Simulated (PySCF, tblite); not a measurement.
# C7H7Cl4Ga, a cluster of ions as drawn: infrared bands, interaction energy and NMR shifts, part 2 of 3

tblite 0.8.0 and PySCF 2.14.0. Atoms count from 0, parts from 1. The steps go on from the part before.

## (5) NMR shieldings: PBE0/pcSseg-1

Job settings and geometry (Å):

```
{"job": {"kind": "nmr", "xc": "PBE0", "basis": "pcSseg-1"}, "charge": 0, "multiplicity": 1, "parts": [{"atoms": "0-13", "charge": 1, "multiplicity": 1}, {"atoms": "14-18", "charge": -1, "multiplicity": 1}]}
C     -1.293249    -0.941308    -0.022445
C     -1.332652     0.375885    -0.335723
C     -0.255831     1.305318    -0.182100
C      1.058082     1.031381    -0.234470
C      1.625961    -0.285487    -0.578458
C      1.130244    -1.355992     0.306362
C     -0.166525    -1.648211     0.501832
H     -2.218995    -1.499603    -0.059269
H     -2.289252     0.804889    -0.605011
H     -0.548892     2.334351    -0.020429
H      1.772804     1.825479    -0.070486
H      2.714176    -0.259406    -0.611891
H      1.888385    -1.964796     0.778839
H     -0.399599    -2.517892     1.102719
Cl    -1.536173     1.383341    -3.538792
Ga    -0.846707    -0.599775    -3.791739
Cl     0.232816    -0.994360    -5.568170
Cl     1.207573    -0.708313    -2.372412
Cl    -2.027507    -2.185839    -3.045160
```

Method: GIAO PBE0/pcSseg-1 NMR shielding, non-relativistic, gas phase.

What it wrote:

```text
coarse grid: 86248 points
cycle   1  E = -4035.0935171518  dE =  1.195e+00  |g| = 1.138e+00  |ddm| = 4.453e+00
cycle   2  E = -4034.9634958975  dE =  1.300e-01  |g| = 1.464e+00  |ddm| = 1.804e+00
cycle   3  E = -4035.2436511119  dE = -2.802e-01  |g| = 1.369e-01  |ddm| = 1.172e+00
cycle   4  E = -4035.2465707268  dE = -2.920e-03  |g| = 8.803e-02  |ddm| = 2.215e-01
cycle   5  E = -4035.2484966215  dE = -1.926e-03  |g| = 2.722e-02  |ddm| = 1.012e-01
cycle   6  E = -4035.2486998338  dE = -2.032e-04  |g| = 4.367e-03  |ddm| = 3.303e-02
cycle   7  E = -4035.2487042852  dE = -4.451e-06  |g| = 1.433e-03  |ddm| = 5.817e-03
final grid: 176336 points
cycle   8  E = -4035.2487846717  dE =  1.839e-07  |g| = 1.780e-03  |ddm| = 4.022e-03
cycle   9  E = -4035.2487836254  dE =  1.046e-06  |g| = 2.646e-03  |ddm| = 4.316e-03
cycle  10  E = -4035.2487854255  dE = -1.800e-06  |g| = 3.876e-04  |ddm| = 2.851e-03
cycle  11  E = -4035.2487854639  dE = -3.840e-08  |g| = 6.061e-05  |ddm| = 3.865e-04
cycle  12  E = -4035.2487854649  dE = -9.441e-10  |g| = 1.489e-05  |ddm| = 7.359e-05
converged SCF energy = -4035.2487854649

GIAO shielding tensors (ppm)
atom      isotropic    diamagn.    paramagn.     s11        s22        s33       span
  0 C       39.928     255.863    -215.935    -74.440     26.368    167.854    242.294
  1 C       40.599     257.042    -216.442    -72.539     26.406    167.931    240.470
  2 C       43.207     255.312    -212.105    -71.709     35.467    165.864    237.573
  3 C       64.225     256.433    -192.207    -18.591     47.210    164.056    182.647
  4 C      103.036     251.645    -148.609     55.693     90.052    163.362    107.669
  5 C       62.431     256.399    -193.968    -19.720     44.944    162.069    181.789
  6 C       45.018     254.783    -209.765    -69.059     39.514    164.599    233.658
  7 H       23.785      31.454      -7.669     21.312     23.290     26.752      5.440
  8 H       23.783      32.072      -8.289     20.620     24.981     25.747      5.127
  9 H       24.349      31.241      -6.892     21.332     25.279     26.436      5.103
 10 H       25.371      31.856      -6.484     19.719     26.246     30.149     10.430
 11 H       25.320      32.195      -6.875     22.330     23.762     29.867      7.537
 12 H       25.320      31.210      -5.890     19.644     26.352     29.965     10.321
 13 H       24.429      30.216      -5.786     20.909     25.617     26.762      5.853
 14 Cl     896.161    1148.108    -251.947    778.706    880.324   1029.453    250.747
 15 Ga    1421.439    2635.580   -1214.140   1186.774   1533.922   1543.623    356.849
 16 Cl     878.208    1146.138    -267.930    774.451    857.982   1002.192    227.741
 17 Cl     706.233    1149.881    -443.648    393.150    744.139    981.409    588.258
 18 Cl     898.453    1147.850    -249.397    773.197    879.510   1042.651    269.454

== part 1 alone, relaxed ==
coarse grid: 11944 points
cycle   1  E = -270.2523296806  dE =  1.348e+00  |g| = 1.234e-01  |ddm| = 3.649e+00
cycle   2  E = -270.2578558183  dE = -5.526e-03  |g| = 2.433e-02  |ddm| = 4.086e-01
cycle   3  E = -270.2579538217  dE = -9.800e-05  |g| = 1.658e-02  |ddm| = 4.330e-02
cycle   4  E = -270.2580266847  dE = -7.286e-05  |g| = 2.843e-03  |ddm| = 1.934e-02
cycle   5  E = -270.2580285073  dE = -1.823e-06  |g| = 3.306e-04  |ddm| = 2.531e-03
final grid: 116064 points
cycle   6  E = -270.2992099500  dE = -2.940e-05  |g| = 6.282e-03  |ddm| = 3.678e-02
cycle   7  E = -270.2992115550  dE = -1.605e-06  |g| = 5.914e-03  |ddm| = 1.172e-02
cycle   8  E = -270.2992208201  dE = -9.265e-06  |g| = 4.760e-04  |ddm| = 5.597e-03
cycle   9  E = -270.2992208516  dE = -3.152e-08  |g| = 3.116e-04  |ddm| = 6.804e-04
cycle  10  E = -270.2992208813  dE = -2.965e-08  |g| = 3.553e-05  |ddm| = 3.151e-04
cycle  11  E = -270.2992208815  dE = -1.969e-10  |g| = 2.498e-05  |ddm| = 5.285e-05
converged SCF energy = -270.2992208815

GIAO shielding tensors (ppm)
atom      isotropic    diamagn.    paramagn.     s11        s22        s33       span
  0 C       24.096     255.953    -231.857    -92.817     -4.286    169.392    262.208
  1 C       24.071     255.961    -231.890    -92.866     -4.289    169.368    262.234
  2 C       24.058     255.960    -231.902    -92.869     -4.305    169.348    262.217
  3 C       24.068     255.949    -231.881    -92.836     -4.335    169.374    262.209
  4 C       24.091     255.947    -231.856    -92.811     -4.311    169.396    262.207
  5 C       24.089     255.946    -231.858    -92.817     -4.311    169.395    262.212
  6 C       24.082     255.955    -231.873    -92.833     -4.302    169.380    262.213
  7 H       22.071      28.641      -6.569     17.927     21.411     26.875      8.947
  8 H       22.070      28.640      -6.570     17.925     21.410     26.876      8.951
  9 H       22.067      28.634      -6.566     17.922     21.409     26.870      8.948
 10 H       22.068      28.635      -6.566     17.925     21.410     26.871      8.945
 11 H       22.070      28.637      -6.567     17.926     21.411     26.872      8.946
 12 H       22.070      28.637      -6.567     17.926     21.411     26.874      8.948
 13 H       22.069      28.636      -6.567     17.925     21.411     26.872      8.947

== part 2 alone, relaxed ==
coarse grid: 32680 points
cycle   1  E = -3764.7338285969  dE = -3.162e-01  |g| = 1.100e+00  |ddm| = 2.421e+00
cycle   2  E = -3764.6422566171  dE =  9.157e-02  |g| = 1.376e+00  |ddm| = 1.537e+00
cycle   3  E = -3764.8641930119  dE = -2.219e-01  |g| = 1.004e-01  |ddm| = 9.545e-01
cycle   4  E = -3764.8662105309  dE = -2.018e-03  |g| = 3.631e-02  |ddm| = 1.395e-01
cycle   5  E = -3764.8665369553  dE = -3.264e-04  |g| = 2.899e-03  |ddm| = 3.856e-02
cycle   6  E = -3764.8665386045  dE = -1.649e-06  |g| = 1.667e-03  |ddm| = 4.613e-03
final grid: 60280 points
cycle   7  E = -3764.8665967944  dE =  7.957e-08  |g| = 1.731e-03  |ddm| = 3.420e-03
cycle   8  E = -3764.8665964468  dE =  3.475e-07  |g| = 2.127e-03  |ddm| = 3.742e-03
cycle   9  E = -3764.8665975011  dE = -1.054e-06  |g| = 4.017e-04  |ddm| = 2.095e-03
cycle  10  E = -3764.8665975136  dE = -1.244e-08  |g| = 1.636e-05  |ddm| = 1.650e-04
cycle  11  E = -3764.8665975137  dE = -7.185e-11  |g| = 9.389e-07  |ddm| = 1.699e-05
converged SCF energy = -3764.8665975137

GIAO shielding tensors (ppm)
atom      isotropic    diamagn.    paramagn.     s11        s22        s33       span
  0 Cl     931.046    1148.788    -217.743    870.991    871.437   1050.709    179.719
  1 Ga    1431.468    2636.273   -1204.805   1431.276   1431.483   1431.646      0.369
  2 Cl     931.034    1148.788    -217.755    870.970    871.422   1050.710    179.741
  3 Cl     930.985    1148.790    -217.804    870.928    871.396   1050.632    179.703
  4 Cl     931.091    1148.788    -217.697    871.032    871.499   1050.742    179.711
```

Wall time 98 s (1 thread of Intel Xeon 6975P-C, shared host); peak memory 1.6 GiB.

Shifts follow as δ = σ(reference) − σ, with reference shieldings (ppm) from runs at the same level and on the same kind of geometry: ¹H TMS 31.72, ¹³C TMS 186.9, ³⁵Cl HCl 950. The references are single molecules in the gas phase.

```tsv
atoms	environment	σ (ppm)	δ (ppm)
C0	carbon bonded to 2 C, H	39.9	147.0
C1	carbon bonded to 2 C, H	40.6	146.3
C2	carbon bonded to 2 C, H	43.2	143.7
C6	carbon bonded to 2 C, H	45.0	141.9
C5	carbon bonded to 2 C, H	62.4	124.5
C3	carbon bonded to 2 C, H	64.2	122.7
C4	carbon bonded to 2 C, Cl, H	103.0	83.9
H8	hydrogen on a carbon bonded to 2 C	23.78	7.93
H7	hydrogen on a carbon bonded to 2 C	23.78	7.93
H9	hydrogen on a carbon bonded to 2 C	24.35	7.37
H13	hydrogen on a carbon bonded to 2 C	24.43	7.29
H11	hydrogen on a carbon bonded to 2 C, Cl	25.32	6.40
H12	hydrogen on a carbon bonded to 2 C	25.32	6.40
H10	hydrogen on a carbon bonded to 2 C	25.37	6.35
Cl17	chlorine bonded to C, Ga	706	244
Cl16	chlorine bonded to Ga	878	72
Cl14	chlorine bonded to Ga	896	54
Cl18	chlorine bonded to Ga	898	51
Ga15	Ga bonded to 4 Cl	1421	–
```

Charges from the same density, by scheme (e):

```tsv
atoms	Mulliken	IAO	Hirshfeld	ESP fit
C0	-0.08	-0.13	-0.03	-0.22
C1	-0.13	-0.14	-0.03	-0.21
C2	-0.05	-0.12	-0.03	0.08
C3	-0.05	-0.15	-0.04	-0.42
C4	-0.21	-0.08	0.03	0.42
C5	-0.05	-0.15	-0.04	-0.37
C6	-0.06	-0.12	-0.03	0.06
Cl14	-0.40	-0.32	-0.20	-0.23
Ga15	1.02	0.69	0.37	0.48
Cl16	-0.37	-0.31	-0.21	-0.22
Cl17	-0.14	-0.04	0.01	-0.20
Cl18	-0.39	-0.32	-0.20	-0.23
```

Mayer bond orders: C0–C1 1.67, C1–C2 1.22, C2–C3 1.73, C3–C4 1.05, C4–C5 1.05, C5–C6 1.73, C6–C0 1.22, Cl14–Ga15 0.91, Ga15–Cl16 0.94, Ga15–Cl17 0.28, Ga15–Cl18 0.91, C4–Cl17 0.81.

Ring of atoms C0, C1, C2, C3, C4, C5, C6: NICS(0) -4.8, NICS(1) -7.8, NICS(1)zz -21.2 ppm (means of both faces; NICS(1) differs between them: -8.9 and -6.7).

Against the parts alone, each relaxed by itself:

```tsv
atom	σ alone (ppm)	σ in the cluster	shift on binding (ppm)
Cl17	930.99	706.23	+224.75
C4	24.09	103.04	-78.94
Cl16	931.03	878.21	+52.83
C3	24.07	64.23	-40.16
C5	24.09	62.43	-38.34
H10	22.07	25.37	-3.30
H11	22.07	25.32	-3.25
H12	22.07	25.32	-3.25
H13	22.07	24.43	-2.36
```

## (6) Nuclear shieldings: OPBE/6-31G

The job, as its differences from that of step 5:

```diff
@@ -1,2 +1,2 @@
-{"job": {"kind": "nmr", "xc": "PBE0", "basis": "pcSseg-1"}, "charge": 0, "multiplicity": 1, "parts": [{"atoms": "0-13", "charge": 1, "multiplicity": 1}, {"atoms": "14-18", "charge": -1, "multiplicity": 1}]}
+{"job": {"kind": "nmr", "xc": "OPBE", "basis": "6-31G", "pop": false, "scf": {"conv": 1e-06}}, "charge": 0, "multiplicity": 1, "parts": [{"atoms": "0-13", "charge": 1, "multiplicity": 1}, {"atoms": "14-18", "charge": -1, "multiplicity": 1}]}
 C     -1.293249    -0.941308    -0.022445
```

Level: GIAO OPBE/6-31G NMR shielding, non-relativistic, gas phase.

What it wrote:

```text
final grid: 176336 points
cycle   1  E = -4036.3998549937  dE =  1.040e+00  |g| = 5.797e-01  |ddm| = 4.758e+00
cycle   2  E = -4036.2814591291  dE =  1.184e-01  |g| = 8.489e-01  |ddm| = 2.623e+00
cycle   3  E = -4036.5048627831  dE = -2.234e-01  |g| = 2.500e-01  |ddm| = 1.706e+00
cycle   4  E = -4036.5224050894  dE = -1.754e-02  |g| = 8.489e-02  |ddm| = 4.080e-01
cycle   5  E = -4036.5244170934  dE = -2.012e-03  |g| = 2.197e-02  |ddm| = 1.242e-01
cycle   6  E = -4036.5245348784  dE = -1.178e-04  |g| = 5.505e-03  |ddm| = 3.734e-02
cycle   7  E = -4036.5245431236  dE = -8.245e-06  |g| = 1.748e-03  |ddm| = 1.042e-02
cycle   8  E = -4036.5245438696  dE = -7.461e-07  |g| = 7.747e-04  |ddm| = 3.875e-03
converged SCF energy = -4036.5245438696

GIAO shielding tensors (ppm)
atom      isotropic    diamagn.    paramagn.     s11        s22        s33       span
  0 C       70.867     256.481    -185.613    -23.615     53.911    182.306    205.921
  1 C       71.691     256.910    -185.219    -21.532     54.059    182.545    204.077
  2 C       73.596     256.296    -182.700    -21.283     61.358    180.712    201.995
  3 C       91.552     257.416    -165.865     26.503     70.478    177.675    151.172
  4 C      122.358     254.263    -131.905     76.571    110.516    179.986    103.414
  5 C       89.840     257.148    -167.309     25.637     68.300    175.582    149.944
  6 C       74.963     255.734    -180.771    -19.023     64.652    179.259    198.282
  7 H       25.095      29.388      -4.292     23.039     24.130     28.117      5.077
  8 H       25.113      29.943      -4.829     22.539     25.324     27.476      4.937
  9 H       25.603      29.785      -4.182     22.896     26.684     27.228      4.332
 10 H       26.775      31.038      -4.262     21.266     26.915     32.145     10.879
 11 H       26.537      33.456      -6.919     23.228     24.714     31.669      8.441
 12 H       26.718      30.537      -3.819     21.214     26.963     31.977     10.763
 13 H       25.703      28.989      -3.286     22.584     27.115     27.409      4.825
 14 Cl     886.292    1147.677    -261.385    752.914    880.464   1025.499    272.585
 15 Ga    1818.711    2633.577    -814.865   1618.502   1898.567   1939.066    320.564
 16 Cl     862.684    1146.823    -284.139    748.089    848.946    991.016    242.928
 17 Cl     734.720    1148.670    -413.950    462.352    772.111    969.696    507.344
 18 Cl     892.114    1147.333    -255.219    751.416    882.884   1042.044    290.628

== part 1 alone, relaxed ==
final grid: 116064 points
cycle   1  E = -270.5030368851  dE =  1.093e+00  |g| = 1.610e-01  |ddm| = 3.717e+00
cycle   2  E = -270.5042690102  dE = -1.232e-03  |g| = 1.445e-01  |ddm| = 3.825e-01
cycle   3  E = -270.5104291882  dE = -6.160e-03  |g| = 1.736e-02  |ddm| = 1.999e-01
cycle   4  E = -270.5105321566  dE = -1.030e-04  |g| = 1.202e-03  |ddm| = 4.342e-02
cycle   5  E = -270.5105318151  dE =  3.414e-07  |g| = 1.579e-03  |ddm| = 4.339e-03
cycle   6  E = -270.5105326930  dE = -8.779e-07  |g| = 1.140e-04  |ddm| = 2.077e-03
converged SCF energy = -270.5105326930

GIAO shielding tensors (ppm)
atom      isotropic    diamagn.    paramagn.     s11        s22        s33       span
  0 C       55.217     258.006    -202.788    -41.784     25.715    181.721    223.505
  1 C       55.198     258.009    -202.811    -41.823     25.713    181.703    223.526
  2 C       55.192     258.009    -202.817    -41.816     25.706    181.687    223.503
  3 C       55.203     258.003    -202.800    -41.784     25.688    181.706    223.491
  4 C       55.223     258.003    -202.780    -41.766     25.710    181.723    223.489
  5 C       55.216     257.997    -202.780    -41.778     25.701    181.726    223.504
  6 C       55.207     258.004    -202.797    -41.795     25.703    181.713    223.507
  7 H       23.361      28.210      -4.849     19.809     23.154     27.121      7.312
  8 H       23.361      28.212      -4.851     19.809     23.152     27.122      7.313
  9 H       23.359      28.204      -4.846     19.811     23.148     27.117      7.306
 10 H       23.362      28.204      -4.841     19.821     23.147     27.119      7.297
 11 H       23.364      28.205      -4.841     19.823     23.148     27.120      7.297
 12 H       23.362      28.206      -4.844     19.815     23.151     27.121      7.306
 13 H       23.359      28.205      -4.846     19.805     23.153     27.118      7.313

== part 2 alone, relaxed ==
final grid: 60280 points
cycle   1  E = -3765.8566574222  dE = -1.781e-01  |g| = 5.275e-01  |ddm| = 2.727e+00
cycle   2  E = -3765.8230578501  dE =  3.360e-02  |g| = 6.378e-01  |ddm| = 2.143e+00
cycle   3  E = -3765.9596794221  dE = -1.366e-01  |g| = 9.732e-02  |ddm| = 1.223e+00
cycle   4  E = -3765.9607072536  dE = -1.028e-03  |g| = 1.093e-02  |ddm| = 8.538e-02
cycle   5  E = -3765.9607209917  dE = -1.374e-05  |g| = 2.914e-03  |ddm| = 1.652e-02
cycle   6  E = -3765.9607255221  dE = -4.530e-06  |g| = 9.510e-05  |ddm| = 9.706e-03
cycle   7  E = -3765.9607255236  dE = -1.505e-09  |g| = 8.445e-06  |ddm| = 1.330e-04
converged SCF energy = -3765.9607255236

GIAO shielding tensors (ppm)
atom      isotropic    diamagn.    paramagn.     s11        s22        s33       span
  0 Cl     920.052    1148.768    -228.715    855.400    855.846   1048.911    193.512
  1 Ga    1823.770    2633.679    -809.910   1823.647   1823.789   1823.872      0.225
  2 Cl     920.033    1148.768    -228.735    855.374    855.811   1048.914    193.540
  3 Cl     920.020    1148.768    -228.748    855.366    855.845   1048.850    193.485
  4 Cl     920.083    1148.767    -228.684    855.433    855.885   1048.932    193.499
```

It took 47 s on 1 thread of Intel Xeon 6975P-C, shared host; peak memory 1 GiB.

In short: δ C0 130.6, C1 129.8, C2 127.9, C6 126.5, H7 7.93, H8 7.91 ppm.

## (7) Counterpoise and decomposition: minimum 2 of the search, PBE0-D3(BJ)/def2-SVP

Job settings and geometry (Å):

```
{"job": {"kind": "inter", "xc": "PBE0", "basis": "def2-SVP", "disp": "d3bj"}, "charge": 0, "multiplicity": 1, "parts": [{"atoms": "0-13", "charge": 1, "multiplicity": 1}, {"atoms": "14-18", "charge": -1, "multiplicity": 1}]}
C     -1.550048    -0.506189     0.359219
C     -1.426122     0.854594     0.039887
C     -0.234013     1.587486    -0.100193
C      1.044271     1.112065    -0.262899
C      1.479343    -0.220900    -0.321091
C      0.760794    -1.366876    -0.065685
C     -0.585958    -1.487280     0.304455
H     -2.552070    -0.833909     0.606199
H     -2.327486     1.444352     0.135782
H     -0.356680     2.662186    -0.151291
H      1.815729     1.856989    -0.412657
H      2.522051    -0.356799    -0.576964
H      1.301313    -2.300969    -0.151707
H     -0.913843    -2.492231     0.536198
Cl    -1.029004    -2.619167    -2.583545
Ga    -0.790869    -0.739453    -3.625740
Cl     1.243075    -0.036891    -3.405848
Cl    -1.547229    -0.690582    -5.602477
Cl    -2.027201     0.724376    -2.387140
```

With the program's defaults for keys left out, this is: PBE0-D3(BJ)/def2-SVP interaction energy, counterpoise and uncorrected, gas phase.

What it wrote:

```text
part 1, own basis, geometry of the cluster
coarse grid: 11944 points
cycle   1  E = -270.0938794213  dE =  1.290e+00  |g| = 1.200e-01  |ddm| = 4.403e+00
cycle   2  E = -270.0988495670  dE = -4.970e-03  |g| = 4.346e-02  |ddm| = 5.402e-01
cycle   3  E = -270.0985692352  dE =  2.803e-04  |g| = 5.275e-02  |ddm| = 1.032e-01
cycle   4  E = -270.0993576299  dE = -7.884e-04  |g| = 9.263e-03  |ddm| = 6.362e-02
cycle   5  E = -270.0993820032  dE = -2.437e-05  |g| = 2.583e-03  |ddm| = 1.290e-02
cycle   6  E = -270.0993838179  dE = -1.815e-06  |g| = 4.305e-04  |ddm| = 2.998e-03
final grid: 116064 points
cycle   7  E = -270.1400824770  dE = -2.670e-05  |g| = 5.806e-03  |ddm| = 3.287e-02
cycle   8  E = -270.1400840076  dE = -1.531e-06  |g| = 5.493e-03  |ddm| = 1.249e-02
cycle   9  E = -270.1400922959  dE = -8.288e-06  |g| = 4.974e-04  |ddm| = 6.447e-03
cycle  10  E = -270.1400923464  dE = -5.046e-08  |g| = 2.350e-04  |ddm| = 7.349e-04
cycle  11  E = -270.1400923615  dE = -1.517e-08  |g| = 4.353e-05  |ddm| = 3.007e-04
cycle  12  E = -270.1400923618  dE = -2.932e-10  |g| = 3.183e-05  |ddm| = 8.644e-05
cycle  13  E = -270.1400923621  dE = -3.040e-10  |g| = 4.841e-07  |ddm| = 3.613e-05
converged SCF energy = -270.1400923621

part 2, own basis, geometry of the cluster
coarse grid: 32680 points
cycle   1  E = -3764.2221556136  dE = -3.294e-01  |g| = 6.692e-01  |ddm| = 2.525e+00
cycle   2  E = -3764.1794429854  dE =  4.271e-02  |g| = 8.630e-01  |ddm| = 1.460e+00
cycle   3  E = -3764.3063438707  dE = -1.269e-01  |g| = 7.345e-02  |ddm| = 8.264e-01
cycle   4  E = -3764.3075098007  dE = -1.166e-03  |g| = 7.343e-03  |ddm| = 8.935e-02
cycle   5  E = -3764.3075208090  dE = -1.101e-05  |g| = 1.101e-03  |ddm| = 8.077e-03
cycle   6  E = -3764.3075211135  dE = -3.045e-07  |g| = 3.925e-04  |ddm| = 2.057e-03
final grid: 60280 points
cycle   7  E = -3764.3074590046  dE = -2.430e-08  |g| = 4.027e-04  |ddm| = 1.240e-03
cycle   8  E = -3764.3074590065  dE = -1.854e-09  |g| = 3.970e-04  |ddm| = 1.114e-03
cycle   9  E = -3764.3074590499  dE = -4.342e-08  |g| = 3.046e-05  |ddm| = 5.514e-04
cycle  10  E = -3764.3074590500  dE = -1.355e-10  |g| = 3.101e-06  |ddm| = 2.283e-05
converged SCF energy = -3764.3074590500

part 1, own basis, relaxed alone: E = -270.1439471568 (as before)

part 2, own basis, relaxed alone: E = -3764.3121970765 (as before)

cluster
final grid: 176336 points
cycle   1  E = -4034.5642467212  dE = -3.687e-02  |g| = 1.496e-01  |ddm| = 1.403e+00
cycle   2  E = -4034.5594865145  dE =  4.760e-03  |g| = 1.917e-01  |ddm| = 5.866e-01
cycle   3  E = -4034.5705613745  dE = -1.107e-02  |g| = 5.437e-02  |ddm| = 3.360e-01
cycle   4  E = -4034.5714439046  dE = -8.825e-04  |g| = 1.010e-02  |ddm| = 8.023e-02
cycle   5  E = -4034.5714714579  dE = -2.755e-05  |g| = 3.163e-03  |ddm| = 1.541e-02
cycle   6  E = -4034.5714748896  dE = -3.432e-06  |g| = 1.274e-03  |ddm| = 6.936e-03
cycle   7  E = -4034.5714752948  dE = -4.052e-07  |g| = 3.986e-04  |ddm| = 2.170e-03
cycle   8  E = -4034.5714753510  dE = -5.618e-08  |g| = 1.292e-04  |ddm| = 8.905e-04
cycle   9  E = -4034.5714753557  dE = -4.706e-09  |g| = 6.966e-05  |ddm| = 2.788e-04
cycle  10  E = -4034.5714753573  dE = -1.548e-09  |g| = 1.510e-05  |ddm| = 1.137e-04
cycle  11  E = -4034.5714753573  dE = -6.730e-11  |g| = 6.106e-06  |ddm| = 2.938e-05
converged SCF energy = -4034.5714753573

part 1 in the basis of the cluster
final grid: 176336 points
cycle   1  E = -270.1411104124  dE = -1.007e-03  |g| = 2.234e-03  |ddm| = 2.305e-01
cycle   2  E = -270.1411121579  dE = -1.745e-06  |g| = 1.009e-03  |ddm| = 8.368e-03
cycle   3  E = -270.1411122665  dE = -1.086e-07  |g| = 7.404e-04  |ddm| = 2.364e-03
cycle   4  E = -270.1411124021  dE = -1.356e-07  |g| = 2.775e-04  |ddm| = 1.038e-03
cycle   5  E = -270.1411124251  dE = -2.309e-08  |g| = 4.899e-05  |ddm| = 3.801e-04
cycle   6  E = -270.1411124258  dE = -6.440e-10  |g| = 1.478e-05  |ddm| = 6.317e-05
converged SCF energy = -270.1411124258

part 2 in the basis of the cluster
final grid: 176336 points
cycle   1  E = -3764.3166493868  dE = -9.193e-03  |g| = 1.829e-02  |ddm| = 8.323e-01
cycle   2  E = -3764.3167736928  dE = -1.243e-04  |g| = 1.005e-02  |ddm| = 7.801e-02
cycle   3  E = -3764.3167997401  dE = -2.605e-05  |g| = 2.438e-03  |ddm| = 1.662e-02
cycle   4  E = -3764.3168011614  dE = -1.421e-06  |g| = 1.078e-03  |ddm| = 4.757e-03
cycle   5  E = -3764.3168013926  dE = -2.312e-07  |g| = 1.949e-04  |ddm| = 1.300e-03
cycle   6  E = -3764.3168013988  dE = -6.192e-09  |g| = 2.229e-05  |ddm| = 2.017e-04
cycle   7  E = -3764.3168013989  dE = -1.501e-10  |g| = 4.913e-06  |ddm| = 4.047e-05
converged SCF energy = -3764.3168013989

Interaction energy (kcal/mol)
  counterpoise      -77.893
  uncorrected       -84.391
  dispersion part    -6.632
  deformation         5.393
  binding           -72.501

Decomposition of the uncorrected value (kcal/mol)
  electrostatic     -91.118
  Pauli              41.035
  orbital           -27.675
  dispersion         -6.632

Charge of each part in the cluster: 0.808 -0.808
```

It took 65 s on 1 thread of Intel Xeon 6975P-C, shared host; peak memory 0.99 GiB.

Counterpoise interaction energy: -77.89 kcal/mol.

[end of part 2 of 3]
